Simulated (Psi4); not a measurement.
# PBE/def2-TZVP (density fitting, sweep point 4) run of CH3BCl2O (methoxydichloroborane)

Aim: the vertical ionisation energy of CH3BCl2O (methoxydichloroborane) at PBE/def2-TZVP (density fitting, sweep point 4), from 2 runs. 

The calculation is run with Psi4 1.11.

4 further runs of the same task are left out: 4 set aside as unsound or not needed. Runs told in other sessions of the task aren't counted.

## 1. The structure to begin with

CH3BCl2O has 8 atoms, charge 0, and is taken as a singlet. As SMILES, `COB(Cl)Cl`. Geometry: relaxed at PBE0-D4/def2-TZVP.

Bond lengths: C1–O2 1.417 Å, O2–B3 1.331 Å, B3–Cl4 1.752 Å, B3–Cl5 1.763 Å, C1–H6 1.090 Å, C1–H7 1.091 Å, C1–H8 1.091 Å. Angles: C1–O2–B3 126.0°, O2–B3–Cl4 118.1°, O2–B3–Cl5 123.2°, Cl4–B3–Cl5 118.7°, O2–C1–H6 107.8°, O2–C1–H7 111.7°, O2–C1–H8 108.7°, H6–C1–H7 109.9°, H6–C1–H8 109.2°, H7–C1–H8 109.6°.

## 2. A single-point energy at PBE/def2-TZVP (density fitting, sweep point 4)

Input file ch3bcl2o.dat:

```
memory 1600 MB

molecule system {
  C     -0.32692262    -1.21717260     1.77709845
  O      0.00018897    -1.03386916    -0.87362039
  B      0.40251166     1.08375793    -2.16846073
  Cl     0.72357613     0.86114819    -5.45677316
  Cl     0.62701113     4.08313124    -0.73623730
  H      0.85434518    -2.76353548     2.45154170
  H      0.19690946     0.53290277     2.73103220
  H     -2.30319820    -1.65426625     2.16978354
  units au
  symmetry c1
}

set {
  basis def2-TZVP
  reference rks
  puream true
  scf_type df
  dft_radial_points 50
  dft_spherical_points 194
}

energy('pbe')
```

Command:

```sh
$ psi4 -i ch3bcl2o.dat -o ch3bcl2o.out -n 1
```

ch3bcl2o.out:

```text
[...]
  Running in c1 symmetry.
[...]
  Nuclear repulsion =  258.744131179342617
[...]
  Multiplicity = 1
[...]
  Nalpha       = 28
  Nbeta        = 28
[...]
    Number of basis functions: 185
[...]
   @DF-RKS iter   1: -1059.64722690054691    5.17818e-02   5.21227e-03 ADIIS/DIIS
[...]
   @DF-RKS iter   9: -1060.04536911824835   -6.33684e-07   7.90029e-07 DIIS
[...]
    Orbital Energies [Eh]
    ---------------------
    Doubly Occupied:
       1A   -100.664359     2A   -100.657891     3A    -18.798986
       4A     -9.948082     5A     -9.180266     6A     -9.173859
       7A     -7.000781     8A     -6.995396     9A     -6.994540
      10A     -6.993751    11A     -6.988965    12A     -6.987178
      13A     -6.606582    14A     -0.984306    15A     -0.782826
      16A     -0.754672    17A     -0.659938    18A     -0.502778
      19A     -0.443614    20A     -0.435623    21A     -0.431874
      22A     -0.370248    23A     -0.345723    24A     -0.306004
      25A     -0.303932    26A     -0.293673    27A     -0.283382
      28A     -0.273801
[...]
  @DF-RKS Final Energy: -1060.04536911824835
   => Energetics <=
    Nuclear Repulsion Energy =            258.7441311793426166
    One-Electron Energy =               -1975.9162362361885243
    Two-Electron Energy =                 732.3628015938666067
    DFT Exchange-Correlation Energy =     -75.2360656552691722
    Empirical Dispersion Energy =           0.0000000000000000
    VV10 Nonlocal Energy =                  0.0000000000000000
    Total Energy =                      -1060.0453691182483453
[...]
 Multipole Moments:
 ------------------------------------------------------------------------------------
     Multipole            Electronic (a.u.)      Nuclear  (a.u.)        Total (a.u.)
 ------------------------------------------------------------------------------------
 L = 1.  Multiply by 2.5417464519 to convert [e a0] to [Debye]
 Dipole X            :          1.3426716           -1.4856430           -0.1429714
 Dipole Y            :          4.5566736           -4.8950799           -0.3384063
 Dipole Z            :         -6.9140576            7.7744370            0.8603794
 Magnitude           :                                                    0.9355279
[...]
```

It took 6.3 s on 1 thread of Intel Xeon 6975P-C (Granite Rapids), shared host; peak memory 0.68 GiB.

## 3. The doublet cation

Input file job.inp:

```
memory 1.6 GB

molecule {
  1 2
  C     -0.32692262    -1.21717260     1.77709845
  O      0.00018897    -1.03386916    -0.87362039
  B      0.40251166     1.08375793    -2.16846073
  Cl     0.72357613     0.86114819    -5.45677316
  Cl     0.62701113     4.08313124    -0.73623730
  H      0.85434518    -2.76353548     2.45154170
  H      0.19690946     0.53290277     2.73103220
  H     -2.30319820    -1.65426625     2.16978354
  units au
  symmetry c1
}

set {
  basis def2-TZVP
  reference uks
  puream true
  scf_type df
  dft_radial_points 50
  dft_spherical_points 194
  maxiter 100
}

energy('pbe')
print_variables()
```

Command:

```sh
$ psi4 -i job.inp -o job.out -n 1
```

job.out:

```text
[...]
  Running in c1 symmetry.
[...]
  Nuclear repulsion =  258.744131179342617
[...]
  Multiplicity = 2
[...]
  Nalpha       = 28
  Nbeta        = 27
[...]
    Number of basis functions: 185
[...]
   @DF-UKS iter   1: -1059.27417803587696    4.24831e-01   4.98666e-03 ADIIS/DIIS
[...]
   @DF-UKS iter  27: -1059.65727870242745   -5.38289e-08   3.26488e-07 DIIS
[...]
   @S^2 Observed:                7.523679572E-01
[...]
    Orbital Energies [Eh]
    ---------------------
    Alpha Occupied:
       1A   -100.921004     2A   -100.917470     3A    -19.046992
       4A    -10.152273     5A     -9.433709     6A     -9.430487
       7A     -7.254968     8A     -7.251903     9A     -7.250876
      10A     -7.248487    11A     -7.245790    12A     -7.243312
      13A     -6.839140    14A     -1.221497    15A     -1.026613
      16A     -0.999373    17A     -0.874910    18A     -0.720626
      19A     -0.666814    20A     -0.662429    21A     -0.656734
      22A     -0.591839    23A     -0.570283    24A     -0.549443
      25A     -0.524782    26A     -0.523494    27A     -0.522265
      28A     -0.513827
    Alpha Virtual:
[...]
  @DF-UKS Final Energy: -1059.65727870242745
   => Energetics <=
    Nuclear Repulsion Energy =            258.7441311793426166
    One-Electron Energy =               -1962.6641542693246265
    Two-Electron Energy =                 719.1441558881567744
    DFT Exchange-Correlation Energy =     -74.8814115006023115
    Empirical Dispersion Energy =           0.0000000000000000
    VV10 Nonlocal Energy =                  0.0000000000000000
    Total Energy =                      -1059.6572787024274476
  UHF NO Occupations:
  HONO-2 :   26  A 1.9998003
  HONO-1 :   27  A 1.9993960
[...]
 Multipole Moments:
 ------------------------------------------------------------------------------------
     Multipole            Electronic (a.u.)      Nuclear  (a.u.)        Total (a.u.)
 ------------------------------------------------------------------------------------
 L = 1.  Multiply by 2.5417464519 to convert [e a0] to [Debye]
 Dipole X            :          1.2701303           -1.4856430           -0.2155127
 Dipole Y            :          4.3575072           -4.8950799           -0.5375728
 Dipole Z            :         -6.7369273            7.7744370            1.0375097
 Magnitude           :                                                    1.1882157
[...]
```

Run time: 17 s. Hardware: 1 thread of Intel Xeon 6975P-C (Granite Rapids), shared host; peak memory 0.68 GiB.

## 4. What came out

Level: PBE/def2-TZVP (density fitting, sweep point 4).

| quantity | value |
| --- | --- |
| singlet CH3BCl2O: total energy | -1060.04537 Eh |
| singlet CH3BCl2O: dipole moment | 2.38 D |
| singlet CH3BCl2O: HOMO energy | -7.45 eV |
| singlet CH3BCl2O: LUMO energy | -1.20 eV |
| singlet CH3BCl2O: HOMO–LUMO gap | 6.25 eV |
| doublet cation: total energy | -1059.65728 Eh |
| doublet cation: HOMO energy (highest over α and β) | -13.62 eV |
| doublet cation: LUMO energy (lowest over α and β) | -13.56 eV |
| doublet cation: ⟨S²⟩ | 0.752 |
| vertical ionisation energy (to the doublet cation) | 10.560 eV |

**Reading.** Removing an electron at fixed nuclei costs 10.56 eV (244 kcal/mol). The negative HOMO energy of the first species, 7.45 eV, lies 3.11 eV below that difference.
